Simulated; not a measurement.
# Sc2InN3: one candidate of a structure search, part 4 of 4

Where does this trial cell of Sc2InN3 go when cell and atoms are let free?

DFT PBE, scalar-relativistic, plane waves, PAW. The steps go on from the part before.

### 7 Variant: xc_grid 3, mp_grid.shift [0.5, 0.5, 0.5], n_extra_bands 8

The input, input.yaml:

```yaml
crystal:
  lattice:
    - [5.6876198788, 0.0, 0.0]
    - [-2.8438099394, 4.9256233021, 0.0]
    - [0.0, 0.0, 2.9855445229]
  atoms:
    - { symbol: Sc, position: [0.3333333333, 0.6666666667, 0.0] }
    - { symbol: Sc, position: [0.6666666667, 0.3333333333, 0.0] }
    - { symbol: In, position: [0.0, 0.0, 0.0] }
    - { symbol: "N", position: [0.5, 0.0, 0.5], spin: 0.51 }
    - { symbol: "N", position: [0.5, 0.5, 0.5], spin: 0.51 }
    - { symbol: "N", position: [0.0, 0.5, 0.5], spin: 0.51 }
basis:
  ecutwfc: 420
  xc_grid: 3
kpoints:
  mp_grid: { grid: [12, 12, 12], shift: [0.5, 0.5, 0.5] }
hamiltonian:
  xc: pbe
scf:
  occupations: { method: gaussian, width: 0.1 }
  n_extra_bands: 8
output:
  forces: true
  eigenvalues: true
  stress: true
magnetization:
  spin_polarized: true
```

Run with:

```sh
$ dft run input.yaml --threads 1 --pin off --max-ram 2560MiB --backend cpu --events-out ev --progress --plain --runs-dir out
```

The log of the run:

```text
Warning: crystal.symmetry: narrowed to the stabiliser of the k-point mesh — unitary ops 24 → 8; excluded 16 operations that carry a point of the 12×12×12 mesh (shift [0.5, 0.5, 0.5]) off the mesh (the run samples exactly the mesh kpoints.mp_grid names, as under crystal.symmetry.detect: false, and its converged state has the mesh's symmetry, not the crystal's; ε∞, the Born charges and the force constants of a linear response (`dielectric:` by the response, `phonons.method: dfpt`) are averaged over those of the crystal's operations that the state keeps within a tolerance, where `mesh_tensors`, `unaveraged_element` or `gamma_mean_max_change_ev_ang2` stands beside them; a row that `dielectric.field_direction` solves alone is averaged likewise, with nothing beside; a Γ-centred mesh of equal divisions is mapped onto itself by every operation and keeps the whole group, as does a half-shifted one under kpoints.further_shifts: images)
Warning: RAYON_NUM_THREADS=1 ignored (pool sized by the plan → 1); use --threads N
scf.n_extra_bands = 8 over 25 filled bands (N_el = 50.0): the run solves 33 bands
Engine: dft, aarch64-unknown-linux-gnu
Pseudopotentials: kind: paw
Pseudopotential: Sc, paw, valence charge 11, recommended cutoff 420 eV (normal), Sc.paw
Pseudopotential: In, paw, valence charge 13, recommended cutoff 420 eV (normal), In.paw
Pseudopotential: N, paw, valence charge 5, recommended cutoff 420 eV (normal), N.paw
Functional definition: PBE
  parameter kappa = 0.804
  parameter beta = 0.06672455060314922
  exchange = pbe_x(kappa = kappa, mu = beta*pi^2/3)
  correlation = pbe_c(beta = beta)
Crystal: 6 atoms, lattice volume = 83.640 Å³
Basis set: ecut = 420 eV, 1629 PW (Γ), exchange–correlation on 120×120×60 points (27 copies of the dense FFT grid, shifted against one another)
Bands: 33, of which v1, the nominal top of the filled ones, is band 25 counted from 1 (24 counted from 0)
Symmetry: 8 space group operations
k-points: 252 of 1728
Non-local potential: Sc, projectors of the file, l = 0: 3, l = 1: 2, l = 2: 3, l = 3: 1
Non-local potential: In, projectors of the file, l = 0: 2, l = 1: 2, l = 2: 2, l = 3: 2
Non-local potential: N, projectors of the file, l = 0: 2, l = 1: 2, l = 2: 1
PAW form: soft (Blöchl's): semilocal exchange-correlation on the pseudo side does not see the compensation charge
PAW one-centre angular grid: Sc, 590 points (default); XC on 64 Gauss nodes
PAW one-centre angular grid: In, 590 points (default); XC on 64 Gauss nodes
PAW one-centre angular grid: N, 110 points (default); XC on 64 Gauss nodes
Initial density: superposition of atomic densities (chi_scale 0.1, normalization cell, long waves kept (reshape's long-wave potential 0.03 eV rms))
Starting moments: Σ|m| = 1.53 μB on 3 of 6 sites
Initial wavefunctions: pseudopotential atomic-orbital guess
Functional: x = pbe(κ = 0.804, μ = 0.2195149727645171), c = pbe(β = 0.06672455060314922)
SCF iter   1: F=—  HF=-11020.244472 eV  |F-HF|=—  |Δ(HF+E_count)|=         —  Δρ=3.79e-2 (↑3.79e-2 ↓3.36e-2)  dr2=4.64e0  dr2_m=1.76e-1  M=0.385 μB ∫|m|=0.512 μB  β_m=0.30  ethr=3.10e-3  ⟨swp⟩=5.1  Hψ=60076  notcnv=0
Mixer restart at iter 1: flushing history
preconditioner: auto → Kerker (q_TF=auto, 2.504 Å⁻¹)  [metal: Δε(μ)=0.001 eV  Ē_g=10.436 eV  σ=0.100 eV  W_gap=0.01  n_scr=26 (ndim 8)  ℏωp=23.7 eV  f_vac=0.000  D(μ)=3.50/eV (n_scr^D=32)]
spin=Collinear: Kerker preconditioning applied to the charge; magnetization (m = ρ↑ − ρ↓) channel mixes plain (no charge-response kernel on spin).
SCF iter   2: F=—  HF=-11021.114617 eV  |F-HF|=—  |Δ(HF+E_count)|=   8.70e-1  Δρ=2.52e-2 (↑2.22e-2 ↓2.52e-2)  dr2=2.37e0  dr2_m=7.67e-2  M=0.448 μB ∫|m|=0.543 μB  β_m=0.52  ethr=3.10e-3  ⟨swp⟩=2.0  Hψ=23052  notcnv=0  defer=1154
SCF iter   3: F=—  HF=-11024.257206 eV  |F-HF|=—  |Δ(HF+E_count)|=    3.14e0  Δρ=1.28e-2 (↑9.84e-3 ↓1.28e-2)  dr2=1.25e0  dr2_m=4.46e-3  M=0.554 μB ∫|m|=0.606 μB  β_m=0.76  ethr=3.10e-3  ⟨swp⟩=2.0  Hψ=22461  notcnv=0  defer=1155
SCF iter   4: F=—  HF=-11023.889360 eV  |F-HF|=—  |Δ(HF+E_count)|=   3.68e-1  Δρ=1.18e-2 (↑7.36e-3 ↓1.18e-2)  dr2=1.91e-1  dr2_m=2.20e-2  M=0.912 μB ∫|m|=0.932 μB  β_m=0.88  ethr=2.50e-3  ⟨swp⟩=3.0  Hψ=30548  notcnv=0  defer=1207
SCF iter   5: F=—  HF=-11024.367835 eV  |F-HF|=—  |Δ(HF+E_count)|=   4.78e-1  Δρ=4.92e-3 (↑4.92e-3 ↓3.15e-3)  dr2=2.90e-2  dr2_m=1.01e-2  M=1.074 μB ∫|m|=1.114 μB  β_m=0.92  ethr=3.83e-4  ⟨swp⟩=2.0  Hψ=28954  notcnv=0  defer=1208
SCF iter   6: F=—  HF=-11024.366184 eV  |F-HF|=—  |Δ(HF+E_count)|=   1.65e-3  Δρ=4.21e-3 (↑4.21e-3 ↓2.53e-3)  dr2=4.84e-3  dr2_m=8.53e-3  M=1.295 μB ∫|m|=1.355 μB  β_m=0.96  ethr=5.81e-5  ⟨swp⟩=2.7  Hψ=28639  notcnv=0  defer=1195
SCF iter   7: F=—  HF=-11024.370560 eV  |F-HF|=—  |Δ(HF+E_count)|=   4.38e-3  Δρ=1.45e-3 (↑1.45e-3 ↓9.89e-4)  dr2=3.89e-3  dr2_m=4.71e-4  M=1.620 μB ∫|m|=1.739 μB  β_m=0.98  ethr=9.68e-6  ⟨swp⟩=2.8  Hψ=30176  notcnv=0  defer=1195
SCF iter   8: F=—  HF=-11024.371448 eV  |F-HF|=—  |Δ(HF+E_count)|=   8.89e-4  Δρ=5.84e-4 (↑5.84e-4 ↓3.75e-4)  dr2=3.94e-4  dr2_m=1.09e-4  M=1.651 μB ∫|m|=1.777 μB  β_m=0.99  ethr=7.79e-6  ⟨swp⟩=2.1  Hψ=25705  notcnv=0  defer=1184
SCF iter   9: F=—  HF=-11024.371597 eV  |F-HF|=—  |Δ(HF+E_count)|=   1.48e-4  Δρ=1.76e-4 (↑1.50e-4 ↓1.76e-4)  dr2=1.15e-5  dr2_m=1.83e-5  M=1.671 μB ∫|m|=1.802 μB  β_m=1.00  ethr=7.88e-7  ⟨swp⟩=2.0  Hψ=24519  notcnv=0  defer=1184
SCF iter  10: F=—  HF=-11024.371630 eV  |F-HF|=—  |Δ(HF+E_count)|=   3.36e-5  Δρ=6.47e-5 (↑6.47e-5 ↓3.67e-5)  dr2=1.83e-6  dr2_m=1.63e-6  M=1.682 μB ∫|m|=1.817 μB  β_m=1.00  ethr=2.30e-8  ⟨swp⟩=2.2  Hψ=27101  notcnv=0  defer=1184
SCF iter  11: F=—  HF=-11024.371631 eV  |F-HF|=—  |Δ(HF+E_count)|=   2.34e-7  Δρ=1.93e-5 (↑1.93e-5 ↓1.67e-5)  dr2=3.22e-8  dr2_m=2.39e-7  M=1.680 μB ∫|m|=1.813 μB  β_m=1.00  ethr=3.65e-9  ⟨swp⟩=2.2  Hψ=23816  notcnv=0  defer=1184
SCF iter  12: F=—  HF=-11024.371631 eV  |F-HF|=—  |Δ(HF+E_count)|=   4.71e-8  Δρ=2.26e-6 (↑1.42e-6 ↓2.26e-6)  dr2=6.64e-9  dr2_m=1.45e-9  M=1.681 μB ∫|m|=1.815 μB  β_m=1.00  ethr=6.44e-11  ⟨swp⟩=2.8  Hψ=28538  notcnv=0  defer=1184
SCF iter  13: F=-11024.371631 eV  HF=-11024.371631 eV  |F-HF|=1.49e-10  |Δ(HF+E_count)|=   1.79e-9  Δρ=5.84e-7 (↑5.84e-7 ↓4.80e-7)  dr2=1.02e-9  dr2_m=2.06e-11  M=1.681 μB ∫|m|=1.815 μB  ethr=1.33e-11  ⟨swp⟩=7.6  Hψ=62485  notcnv=0
SCF 1 converged in 13 iterations: F = -11024.371631 eV  dr2 = 1.02e-9
SCF converged after 13 iterations
Magnetization: 1.6808 μB (25.8404 up, 24.1596 down)
Absolute magnetization: 1.8079 μB (∫|ρ↑−ρ↓|, with the PAW one-centre terms)
Spin contamination: 0.0284 ħ² per cell (⟨S²⟩ above its minimum at these occupations)
Per-site moments (μB) at R_I (Å): [(-0.012651628888338517, 0.9153523418576156), (-0.012651628888338515, 0.9153523418576156), (0.0461007638442483, 1.2315371156962502), (0.484894444059537, 0.9153523418576156), (0.48470712862465, 0.9153523418576156), (0.48489444405953686, 0.9153523418576156)]
Free energy (F): -11024.371631 eV
Harris-Foulkes:  -11024.371631 eV  (|F-HF|=1.49e-10)
Internal energy: -11024.356981 eV  (E = F + TS)
E sigma→0 (E₀):  -11024.364306 eV
Entropy (-TS):   -0.014650 eV (-2.442 meV/atom)
Fermi energy:    9.937105 eV
--- Per-component energies (eV) ---
  E_band       = -261.135346
  E_kinetic    = 1150.739663
  E_local      = -3020.090782  (includes V_loc(G=0)·N_el)
  E_nonlocal   = 664.720109
  E_hartree    = 1057.580743
  E_xc         = -606.706986
  E_vxc        = -589.621408  (∫ρ·V_xc dr)
  E_paw        = -6440.479627  (= ΣΔE_a)
  E_vpaw       = -582.044415  (= ΣTr[D̂ρ^β])
  E_aug_tail   = 0.000311  (compensation charges beyond the density's cutoff)
  E_ewald      = -3830.120412
  E_smearing   = -0.014650  (= −TS)
  E_closure    = 0.000000  (closes the sum)
  Σ components = -11024.371631   (vs F -11024.371631, Δ=0.00e0)
--- Forces (eV/Å), atoms counted from 1 ---
  atom   1  Sc     0.00003552    -0.00002051     0.00000000
  atom   2  Sc    -0.00003552     0.00002051     0.00000000
  atom   3  In     0.00000000     0.00000000     0.00000000
  atom   4  N     -0.00000000    -0.00000000     0.00000000
  atom   5  N      0.00000000     0.00000000     0.00000000
  atom   6  N      0.00000000     0.00000000     0.00000000
  max |Σ_I F_I| component: 9.47e-30 eV/Å
--- Stress (GPa, compression-positive) ---
       -0.017792      -0.001647       0.000000
       -0.001647      -0.019694       0.000000
        0.000000       0.000000       0.024860
  P = ⅓ Tr σ = -0.0042 GPa (-0.042 kbar)
--- Band table (eV; the first three rows and the last of 504) ---
  k-point 0 ↑: bands = ["-37.5751", "-37.5397", "-16.4572", "-16.4542", "-16.2293", "-16.2260", "-15.9184", "-15.8606", "-4.7142", "-4.3257", "-4.3241", "-4.1418", "-4.1417", "-3.8967", "-2.1990", "-2.1785", "4.6438", "5.5463", "6.0294", "6.1881", "8.7099", "8.7208", "9.7035", "9.7826", "9.7936", "9.8206", "12.2802", "14.0470", "14.0652", "14.4100", "14.4369", "15.0160", "15.0465"]
  k-point 1 ↑: bands = ["-37.5666", "-37.5316", "-16.4399", "-16.4370", "-16.2184", "-16.2152", "-16.0076", "-15.9368", "-4.6251", "-4.3181", "-4.3167", "-4.1816", "-4.1808", "-3.7231", "-2.2203", "-2.2029", "4.8092", "5.7998", "6.1569", "6.2920", "8.4778", "8.4877", "9.2790", "9.4922", "9.5557", "9.8455", "12.7701", "14.0565", "14.0815", "14.4007", "14.4078", "15.1937", "15.4174"]
  k-point 2 ↑: bands = ["-37.5519", "-37.5175", "-16.4097", "-16.4070", "-16.1999", "-16.1965", "-16.1583", "-16.0665", "-4.4697", "-4.3047", "-4.3036", "-4.2484", "-4.2474", "-3.4131", "-2.2593", "-2.2469", "5.1037", "6.2503", "6.3678", "6.4383", "8.1296", "8.1369", "8.6063", "9.2298", "9.2586", "9.9563", "13.4892", "13.6895", "13.7027", "14.7002", "14.7066", "15.4190", "15.7881"]
  k-point 251 ↓: bands = ["-37.5184", "-37.5066", "-16.5250", "-16.4776", "-16.3479", "-16.2914", "-16.2062", "-16.1480", "-4.4202", "-4.4100", "-4.2518", "-4.2466", "-4.0102", "-1.6509", "-1.5960", "-1.5886", "6.4409", "6.8020", "7.1218", "7.6661", "8.0602", "8.2916", "8.3322", "9.0181", "9.5385", "11.0559", "12.0400", "12.1322", "14.0159", "14.4025", "15.3380", "15.7275", "15.9930"]
```

Run time: 1.8 min. Hardware: 1 thread of Arm Neoverse V2, shared host; peak memory 1.1 GiB.

| run | ending | energy change | pressure (GPa) | gap (eV) | abs. moment (μB) | force (eV/Å) | cycles | time |
| --- | --- | --- | --- | --- | --- | --- | --- | --- |
| step 6 | converged | 0 | 0.0 | 0.00 | 1.79 | 0.00 | - | 3.7 min |
| variant | converged | +0.1 meV/atom | 0.0 | 0.00 | 1.81 | 0.00 | 13 | 1.8 min |

Changing the numerical grids, k-point mesh and band count leaves the energy as it was (+0.1 meV/atom).

### 8 Summary of results

The summary covers parts 1 to 4. Changes of volume or cell count from the first structure of part 1.

| quantity | value |
| --- | --- |
| symmetry at the end (tolerance 0.05 Å) | space group P6/mmm (No. 191) |
| conventional cell | a = 5.688 Å, b = 5.688 Å, c = 2.986 Å, α = 90.00°, β = 90.00°, γ = 120.00° |
| volume | 13.94 Å³/atom |
| energy over the elements (uncorrected; H, N, O, F and Cl as molecules) | -0.48 eV/atom |
| gap on the mesh | none (metal) |
| total moment | 1.66 μB/cell |

**Reading.** The space group P6/mmm (No. 191) is kept, and the volume per atom shrinks by 8.2 % from the first guess. It lies below the elements, which doesn't yet make it stable: competing phases were not computed in this session. No finished test with a distortion of lower symmetry is shown, so the end may be a saddle point. Other magnetic orders were not searched.
